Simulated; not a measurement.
**TaSiH3+ (doublet): wave-function methods side by side at a displaced geometry (v1), def2-SVP**

One table from this session's results is given with a row withheld; the runs are named, their logs left out.

Program: an electronic-structure code, Gaussian basis. Level of theory: def2-SVP, core rule «outside noble gas», up to 9 orbitals frozen. These are calculated values, not measurements.

To be run: UHF; CCSD(T) on UHF; CISD as a restricted active space (open shells left free, so some higher excitations enter); CCSDT(Q) on UHF; CASSCF and NEVPT2, 9 electrons in 9 orbitals.

21 further runs of the same task are left out: 1 for a known fault of the program, 7 that didn't finish, 13 set aside as unsound or not needed. Runs told in other sessions of the task aren't counted.

## What is computed

The geometry is a PBE0/def2-TZVP stationary point (not a proven minimum) with its atoms shifted at random (size 0.040 Å). No spin-orbit coupling is included. Elements past krypton take def2 core potentials.

5 atoms, charge 1, spin multiplicity 2.

Atoms are counted from 1 here; the program's logs count them from 0.

Bond lengths: Ta1–Si2 2.420 Å, Ta1–H5 1.875 Å, Si2–H3 1.462 Å, Si2–H4 1.484 Å, Si2–H5 1.556 Å. Angles: Si2–Ta1–H5 40.0°, Ta1–Si2–H3 125.7°, Ta1–Si2–H4 123.0°, Ta1–Si2–H5 50.8°, H3–Si2–H4 110.5°, H3–Si2–H5 106.4°, H4–Si2–H5 107.9°, Ta1–H5–Si2 89.2°.

Set-up of the first run:

Input file in.yaml:

```yaml
crystal:
  periodic: [false, false, false]
  atoms:
    - {symbol: Ta, position_ang: [0.001152, 0.002043, 0.358323]}
    - {symbol: Si, position_ang: [-0.052903, -0.014100, -2.061189]}
    - {symbol: H, position_ang: [0.098025, -1.194734, -2.909443]}
    - {symbol: H, position_ang: [-0.004749, 1.222339, -2.879641]}
    - {symbol: H, position_ang: [1.174064, -0.001426, -1.104504]}
basis:
  gaussian: {orbitals: def2-SVP}
total_charge: 1
magnetization: {spin_polarized: true, initial_magnetization: 1}
hamiltonian: {xc: hf}
output: {orbitals: {seedname: orbitals}}
```

Command:

```
> dft run in.yaml --threads 1 --pin off --events-out ev --progress --plain --max-ram 2393MiB
```

Steps of the session up to this table: UHF; CCSD(T) on UHF; CISD as a restricted active space (open shells left free, so some higher excitations enter); CCSDT(Q) on UHF; CASSCF and NEVPT2, 9 electrons in 9 orbitals.

One table of the session follows, with a row left open; its other results are not shown here.

It belongs to the step «Misses and costs». 

| method | from UCCSDT(Q) (kcal/mol) |
| --- | --- |
| UHF | ? |
| UMP2 | +33.98 |
| UCCSD | +9.37 |
| UCCSD(T) | +3.71 |
| UCCSDT | +0.72 |
| UCCSDT(Q) | 0 |

**Question.** Estimate the row for UHF.

The run gave: from UCCSDT(Q) (kcal/mol): +137.86. In the column «from UCCSDT(Q) (kcal/mol)» it is the highest.

Not comparable, so not listed: CISD as a restricted active space (open shells left free, so some higher excitations enter) (they don't share determinant, frozen orbitals or solution with the rows shown, or repeat one).

Left out of the table: CASSCF frontier, NEVPT2 frontier (the active space lost an orbital or holds another state than full CI finds).

Caveats from the session: The determinant of HF (⟨S²⟩ 1.78) is far from a pure spin state, so its energy mixes those of several spin states; that is harmless only where they are near-degenerate. The determinant of CCSD(T) (⟨S²⟩ 1.78) is far from a pure spin state, so its energy mixes those of several spin states; high orders of coupled cluster remove much of that, low ones don't. The determinant of CCSDT(Q) (⟨S²⟩ 1.78) is far from a pure spin state, so its energy mixes those of several spin states; high orders of coupled cluster remove much of that, low ones don't. The program flags UCCSD(T), UCCSDT(Q) as in doubt, so the zero of the table is itself unsure. Warnings in the runs' records: passed over end, large orbital response.

Timing: 5 timed runs behind this (inputs of 5 atoms) needed 7 s to 14 min of wall time each (median 34 s), on one thread of Arm Neoverse V1. Of these: CCSD(T)/def2-SVP, 84 s; CCSDT(Q)/def2-SVP, 14 min. Each time covers all that its run computed. The hosts were shared, and the program was a development build.
